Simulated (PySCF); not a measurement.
# One shape, several levels: C5H8O2 (methyl crotonate)

Wanted: a comparison of 6 runs (HF/STO-3G, HF/3-21G, B2PLYP/6-31G*, B3LYP/6-31G*, wB97M-V/6-31G*, SCS-MP2/6-31G*) of C5H8O2 (methyl crotonate). 

The calculation is run with PySCF 2.14.0.

1 further run of the same task is left out (set aside as unsound or not needed).

### 1 The system as given

C5H8O2: 15 atoms, total charge 0, spin state singlet. As SMILES, `C/C=C/C(=O)OC`. One bond was lengthened or shortened from a relaxed shape.

Bond lengths: C1–C2 1.490 Å, C2–C3 1.531 Å, C3–C4 1.470 Å, C4–O5 1.207 Å, C4–O6 1.346 Å, O6–C7 1.419 Å, C1–H8 1.090 Å, C1–H9 1.086 Å, C1–H10 1.089 Å, C2–H11 1.082 Å, C3–H12 1.080 Å, C7–H13 1.092 Å, C7–H14 1.087 Å, C7–H15 1.092 Å. Some angles: C1–C2–C3 124.4°, C2–C3–C4 121.3°, C3–C4–O5 125.9°, C3–C4–O6 110.9°, O5–C4–O6 123.2°, C4–O6–C7 116.0°, C1–C2–H11 117.8°, C3–C2–H11 117.8°, C2–C1–H8 110.2°, C2–C1–H9 111.4°.

### 2 A single-point energy at HF/STO-3G (run 1)

calc.py

```python
from pyscf import gto, scf

mol = gto.M(
    atom='''
C     -5.396678     1.537689     2.054637
C     -2.951958     1.765458     0.677688
C     -0.917197    -0.289601     0.608908
C      1.453993     0.076439    -0.790529
O      2.030662     1.935779    -1.979923
O      2.954549    -1.966827    -0.585853
C      5.305425    -1.829576    -1.866501
H     -5.056660     1.290929     4.070238
H     -6.564944     3.202254     1.782875
H     -6.433571    -0.116426     1.402473
H     -2.587846     3.501908    -0.339438
H     -1.117716    -2.079077     1.567698
H      6.423274    -0.250748    -1.147196
H      6.261041    -3.612873    -1.511082
H      5.005374    -1.557210    -3.890171
''',
    basis='sto-3g',
    max_memory=1860,
    unit='bohr',
    verbose=3,
)

hf = scf.RHF(mol)
hf.conv_tol = 1e-10
hf.kernel()
if not hf.converged:
    hf = hf.newton().run(hf.mo_coeff, hf.mo_occ)

etot = hf.e_tot
print('E = %.10f Eh' % etot)
```

On the command line:

```sh
$ OMP_NUM_THREADS=1 python calc.py
```

Log:

```text
converged SCF energy = -339.276700291337
E = -339.2767002913 Eh
```

It took 2.5 s on 1 thread of Intel Xeon at 2.50GHz (Skylake/Cascade Lake), shared host; peak memory 0.1 GiB.

### 3 The energy at HF/3-21G (run 2)

calc.py

```python
from pyscf import gto

molecule = gto.Mole()
molecule.atom = [
    ('C', (-2.855799, 0.813710, 1.087267)),
    ('C', (-1.562109, 0.934240, 0.358617)),
    ('C', (-0.485360, -0.153250, 0.322220)),
    ('C', (0.769420, 0.040450, -0.418330)),
    ('O', (1.074580, 1.024370, -1.047730)),
    ('O', (1.563480, -1.040800, -0.310020)),
    ('C', (2.807510, -0.968170, -0.987710)),
    ('H', (-2.675869, 0.683130, 2.153877)),
    ('H', (-3.474019, 1.694560, 0.943457)),
    ('H', (-3.404499, -0.061610, 0.742157)),
    ('H', (-1.369429, 1.853130, -0.179623)),
    ('H', (-0.591470, -1.100200, 0.829590)),
    ('H', (3.399050, -0.132690, -0.607070)),
    ('H', (3.313200, -1.911850, -0.799630)),
    ('H', (2.648730, -0.824040, -2.058590)),
]
molecule.charge = 0
molecule.max_memory = 1860
molecule.basis = '3-21g'
molecule.verbose = 3
molecule.build()

calc0 = molecule.RHF()
calc0.conv_tol = 1e-10
calc0.kernel()
if not calc0.converged:
    calc0 = calc0.newton().run(calc0.mo_coeff, calc0.mo_occ)

energy = calc0.e_tot
print('E = %.10f Eh' % energy)
```

On the command line:

```sh
$ OMP_NUM_THREADS=1 python calc.py
```

Log:

```text
converged SCF energy = -341.76312929701
E = -341.7631292970 Eh
```

Run time: 2.3 s. Hardware: 1 thread of Intel Xeon at 2.50GHz (Skylake/Cascade Lake), shared host; peak memory 0.16 GiB.

Run 3 isn't shown in full; the table further down has it.

### 4 A single-point energy at B3LYP/6-31G(d) (spherical functions) (run 4)

mol.xyz

```xyz
15
C5H8O2
C     -2.855799     0.813710     1.087267
C     -1.562109     0.934240     0.358617
C     -0.485360    -0.153250     0.322220
C      0.769420     0.040450    -0.418330
O      1.074580     1.024370    -1.047730
O      1.563480    -1.040800    -0.310020
C      2.807510    -0.968170    -0.987710
H     -2.675869     0.683130     2.153877
H     -3.474019     1.694560     0.943457
H     -3.404499    -0.061610     0.742157
H     -1.369429     1.853130    -0.179623
H     -0.591470    -1.100200     0.829590
H      3.399050    -0.132690    -0.607070
H      3.313200    -1.911850    -0.799630
H      2.648730    -0.824040    -2.058590
```

run.py

```python
from pyscf import gto, dft

system = gto.M(
    atom='mol.xyz',
    verbose=4,
    max_memory=1860,
    basis='6-31g*',
)

ks = dft.RKS(system, xc='b3lyp')
ks.conv_tol = 1e-10
ks.grids.level = 5
ks.kernel()
if not ks.converged:
    ks = ks.newton().run(ks.mo_coeff, ks.mo_occ)

e_tot = ks.e_tot
print('Final energy', e_tot)
```

On the command line:

```sh
$ OMP_NUM_THREADS=1 python run.py
```

Log:

```text
PySCF version 2.14.0

[... 87 lines left out ...]
converged SCF energy = -345.750849613408
Final energy -345.7508496134082
```

It took 81 s on 1 thread of Intel Xeon at 2.50GHz (Skylake/Cascade Lake), shared host; peak memory 0.64 GiB.

Run 5 isn't shown in full; the table further down has it.

### 5 The energy at SCS-MP2/6-31G(d) (spherical functions) (run 6)

calc.py

```python
from pyscf import gto, scf, mp

mol = gto.M(
    atom='''
C     -5.396678     1.537689     2.054637
C     -2.951958     1.765458     0.677688
C     -0.917197    -0.289601     0.608908
C      1.453993     0.076439    -0.790529
O      2.030662     1.935779    -1.979923
O      2.954549    -1.966827    -0.585853
C      5.305425    -1.829576    -1.866501
H     -5.056660     1.290929     4.070238
H     -6.564944     3.202254     1.782875
H     -6.433571    -0.116426     1.402473
H     -2.587846     3.501908    -0.339438
H     -1.117716    -2.079077     1.567698
H      6.423274    -0.250748    -1.147196
H      6.261041    -3.612873    -1.511082
H      5.005374    -1.557210    -3.890171
''',
    verbose=3,
    unit='bohr',
    max_memory=1860,
    basis='6-31g*',
)

mf = scf.RHF(mol)
mf.conv_tol = 1e-10
mf.kernel()
if not mf.converged:
    mf = mf.newton().run(mf.mo_coeff, mf.mo_occ)

pt = mp.MP2(mf, frozen=7).run()
e_tot = mf.e_tot + 1.2 * pt.e_corr_os + pt.e_corr_ss / 3
print(f'total energy: {e_tot:.8f} hartree')
```

On the command line:

```sh
$ OMP_NUM_THREADS=1 python calc.py
```

Log:

```text
converged SCF energy = -343.677551901353
E(RMP2) = -344.662509049723  E_corr = -0.984957148370588
E(SCS-RMP2) = -344.639472653048  E_corr = -0.961920751695642
total energy: -344.63947265 hartree
```

Run time: 13 s. Hardware: 1 thread of Intel Xeon at 2.50GHz (Skylake/Cascade Lake), shared host; peak memory 0.39 GiB.

### 6 All runs side by side

```
run                                 level  frozen core orbitals  integration grid  energy (Eh)  dipole moment (D) of the reference  HOMO energy (eV)  LUMO energy (eV)  wall time
  1                             HF/STO-3G                     –                 –  -339.276700                                1.30             -6.94              5.45      2.5 s
  2                              HF/3-21G                     –                 –  -341.763129                                1.97             -9.17              2.27      2.3 s
  3   B2PLYP/6-31G* (spherical functions)                     7                 5  -345.379586                                2.05             -7.60             -0.06       88 s
  4    B3LYP/6-31G* (spherical functions)                     –                 5  -345.750850                                1.93             -6.53             -1.62       81 s
  5  wB97M-V/6-31G* (spherical functions)                     –                 5  -345.605327                                1.89             -8.92              0.73     14 min
  6  SCS-MP2/6-31G* (spherical functions)                     7                 –  -344.639473                                2.25             -9.09              2.27       13 s
```

### 7 What came out

```
                                          quantity          value
                               run 6: total energy  -344.63947 Eh
       run 6: dipole moment (Hartree–Fock density)         2.25 D
        run 6: HOMO energy (Hartree–Fock orbitals)       -9.09 eV
        run 6: LUMO energy (Hartree–Fock orbitals)        2.27 eV
      run 6: HOMO–LUMO gap (Hartree–Fock orbitals)       11.36 eV
run 6: correlation energy (7 core orbitals frozen)     -961.9 mEh
```

What this shows: Over runs 1, 2, 3, 4, 5 the dipole moment (its size) runs from 1.30 D (HF/STO-3G) to 2.05 D (B2PLYP/6-31G*). The two ends differ in method and basis. A double hybrid's value is that of its SCF part. Over runs 1, 2, 3, 4, 5 the HOMO–LUMO gap runs from 4.91 eV (B3LYP/6-31G*) to 12.40 eV (HF/STO-3G). Totals of different functionals can't be ranked against each other. In run 1 the basis is minimal, so the values are rough. All runs together took 17 min, the longest 14 min.
